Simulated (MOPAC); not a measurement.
**PM3 run of CH3NSiTe (SMILES C1=N[SiH2][Te]1)**

What is the vertical ionisation energy of CH3NSiTe at PM3? 

Program for the calculation: MOPAC 23.2.5.

1 further run of the same task is left out (set aside as unsound or not needed).

## 1. The molecule

The species is CH3NSiTe (7 atoms), meant as a singlet with charge 0. SMILES: `C1=N[SiH2][Te]1`. Geometry: optimised at PM3.

Bond lengths: C1–N2 1.267 Å, N2–Si3 1.773 Å, C1–Te4 2.205 Å, Si3–Te4 2.751 Å, C1–H5 1.089 Å, Si3–H6 1.488 Å, Si3–H7 1.488 Å. Some angles: C1–N2–Si3 112.5°, N2–C1–Te4 110.5°, N2–Si3–Te4 76.4°, C1–Te4–Si3 60.6°, N2–C1–H5 122.2°, Te4–C1–H5 127.3°, N2–Si3–H6 116.8°, N2–Si3–H7 116.8°, Te4–Si3–H6 115.2°, Te4–Si3–H7 115.1°.

## 2. Vibrational wavenumbers at PM3

job.mop reads:

```
PM3 THERMO CHARGE=0 FORCE AUX(PRECISION=6) THREADS=1
PM3 frequencies

C -0.840533 1 -0.357422 1 -1.056774 1
N 0.415507 1 -0.249275 1 -0.925586 1
Si 0.886043 1 0.248689 1 0.709956 1
Te -1.859583 1 0.132721 1 0.836205 1
H -1.302420 1 -0.654908 1 -1.997116 1
H 1.470143 1 1.609333 1 0.855595 1
H 1.598921 1 -0.760386 1 1.538963 1
```

Command:

```bash
$ mopac job.mop
```

job.out:

```text
MOPAC v23.2.5
PM3 CALCULATION RESULTS
[...]
           Empirical Formula: C H3 N Si Te  =     7 atoms
      MOLECULAR POINT GROUP   :   Cs
[...]
 DIPOLE           X         Y         Z       TOTAL
 POINT-CHG.     2.150     0.553    -0.000     2.220
 HYBRID        -0.099     0.397     0.001     0.409
 SUM            2.051     0.950     0.000     2.260
          GRADIENT NORM =   0.07339
[...]
          ZERO POINT ENERGY      21.492 KCAL/MOL
[...]
 FREQUENCY           230.87         C 1 -- N 2         +26.8% (130.5%)      0.0%
[...]
 FREQUENCY           273.64         C 1 -- Si3         +20.3% (145.7%)      3.5%
[...]
 FREQUENCY          1818.95         C 1 -- N 2         +42.2% (100.3%)     99.9%
[...]
 FREQUENCY          1886.22         Si3 -- H 6         +49.7% ( 71.4%)     98.6%
[...]
 FREQUENCY          1899.19         Si3 -- H 7         +49.2% ( 70.0%)     98.0%
[...]
 FREQUENCY          3050.10         C 1 -- H 5         +95.4% ( 99.9%)     99.9%
[...]
   TEMP. (K)   PARTITION FUNCTION   H.O.F.    ENTHALPY  HEAT CAPACITY ENTROPY
                                   KCAL/MOL   CAL/MOLE    CAL/K/MOL  CAL/K/MOL
 298.00  VIB.     0.3805D+01                  1532.3083    12.2205     7.7977
         ROT.     0.1832D+06                   888.2803     2.9808    27.0622
         INT.     0.6971D+06                  2420.5886    15.2013    34.8600
         TRA.     0.2427D+28                  1480.4672     4.9680    41.5451
         TOT.                       32.373    3901.0558    20.1693    76.4051
 200.00  VIB.     0.1754D+01                   543.8993     7.7124     3.8356
         ROT.     0.1007D+06                   596.1613     2.9808    25.8736
[...]
           FORCE CONSTANT IN CARTESIAN COORDINATES (Millidynes/A)
    ATOM   CHEMICAL       X               Y               Z
   NUMBER   SYMBOL  FORCE CONSTANT  FORCE CONSTANT  FORCE CONSTANT
      1       C       14.473116        5.710730        0.981076
      2       N       13.463364        3.972771        0.557968
      3      Si        3.490834        4.409995        3.230731
      4      Te        1.592728        1.632078        0.116283
      5       H        1.806865        3.757005        0.284981
      6       H        0.605513        0.386705        1.494288
      7       H        0.604386        0.387335        1.494786
[...]
 * JOB ENDED NORMALLY *
[...]
```

Run time: 0.08 s. Hardware: 1 thread of Arm Neoverse V1, shared host.

## 3. The doublet cation: a single-point energy at PM3

ch3nsite.mop reads:

```
DISP UHF 1SCF CHARGE=1 PM3 AUX(PRECISION=6) T=10M THREADS=1
CH3NSiTe

C     -0.840533 1    -0.357422 1    -1.056774 1
N      0.415507 1    -0.249275 1    -0.925586 1
Si     0.886043 1     0.248689 1     0.709956 1
Te    -1.859583 1     0.132721 1     0.836205 1
H     -1.302420 1    -0.654908 1    -1.997116 1
H      1.470143 1     1.609333 1     0.855595 1
H      1.598921 1    -0.760386 1     1.538963 1
```

Command:

```bash
$ mopac ch3nsite.mop
```

ch3nsite.out (excerpt; [...] marks lines left out):

```text
MOPAC v23.2.5
PM3 CALCULATION RESULTS
[...]
           Empirical Formula: C H3 N Si Te  =     7 atoms
      MOLECULAR POINT GROUP   :   Cs
[...]
     SCF FIELD WAS ACHIEVED
[...]
                              SUM =        201.80223 KCAL/MOL = FINAL HEAT OF FORMATION
          TOTAL ENERGY            =       -561.02254 EV
          ELECTRONIC ENERGY       =      -1583.86858 EV
          CORE-CORE REPULSION     =       1022.84604 EV
          COSMO AREA              =        131.47 SQUARE ANGSTROMS
          COSMO VOLUME            =        128.24 CUBIC ANGSTROMS
          IONIZATION POTENTIAL    =         14.496247 EV
          ALPHA SOMO LUMO (EV)    =        -14.496 -7.163
          BETA  SOMO LUMO (EV)    =        -14.682 -7.292
          NO. OF ALPHA ELECTRONS  =         11
          NO. OF BETA  ELECTRONS  =         10
          MOLECULAR WEIGHT        =        184.7269         POINT GROUP:  Cs
[...]
                             CARTESIAN COORDINATES
   1    C       -0.840533000    -0.357422000    -1.056774000
   2    N        0.415507000    -0.249275000    -0.925586000
   3   Si        0.886043000     0.248689000     0.709956000
   4   Te       -1.859583000     0.132721000     0.836205000
   5    H       -1.302420000    -0.654908000    -1.997116000
   6    H        1.470143000     1.609333000     0.855595000
   7    H        1.598921000    -0.760386000     1.538963000
           Empirical Formula: C H3 N Si Te  =     7 atoms
      MOLECULAR POINT GROUP   :   Cs
[...]
              NET ATOMIC CHARGES AND DIPOLE CONTRIBUTIONS
  ATOM NO.   TYPE          CHARGE      No. of ELECS.   s-Pop       p-Pop
    1          C          -0.249037        4.2490     1.36882     2.88021
    2          N          -0.039551        5.0396     1.57074     3.46881
    3         Si           0.878062        3.1219     0.97243     2.14951
    4         Te           0.413993        5.5860     1.51775     4.06826
    5          H           0.178545        0.8215     0.82146
    6          H          -0.090932        1.0909     1.09093
    7          H          -0.091081        1.0911     1.09108
 DIPOLE           X         Y         Z       TOTAL
 POINT-CHG.     4.095     0.431     0.701     4.177
 HYBRID        -0.406    -0.228    -0.709     0.848
 SUM            3.689     0.203    -0.008     3.694
[...]
                    (S**2)  =    1.322804
[...]
 * JOB ENDED NORMALLY *
[...]
```

It took 0.04 s on 1 thread of Arm Neoverse V1, shared host.

## 4. What came out

At PM3:

| quantity | value |
| --- | --- |
| run 2, PM3: heat of formation | 32.4 kcal/mol |
| run 2, PM3: lowest harmonic wavenumber | 231 cm⁻¹ |
| run 2, PM3: highest harmonic wavenumber | 3050 cm⁻¹ |
| run 2, PM3: zero-point energy | 89.9 kJ/mol |
| doublet cation: total energy | -20.61720 Eh |
| doublet cation: HOMO energy (over α and β) | -14.50 eV |
| doublet cation: LUMO energy (over α and β) | -7.29 eV |
| doublet cation: heat of formation | 201.8 kcal/mol |
| doublet cation: ⟨S²⟩ | 1.323 |
| vertical ionisation energy (to the doublet cation) | 7.347 eV |

In words: The vertical ionisation energy comes to 7.35 eV (169 kcal/mol). All 15 modes (run 2, PM3) are real, so the shape is a minimum at this level. ⟨S²⟩ (doublet cation) is 1.32 where a pure doublet has 0.75: the reference is spin-contaminated.
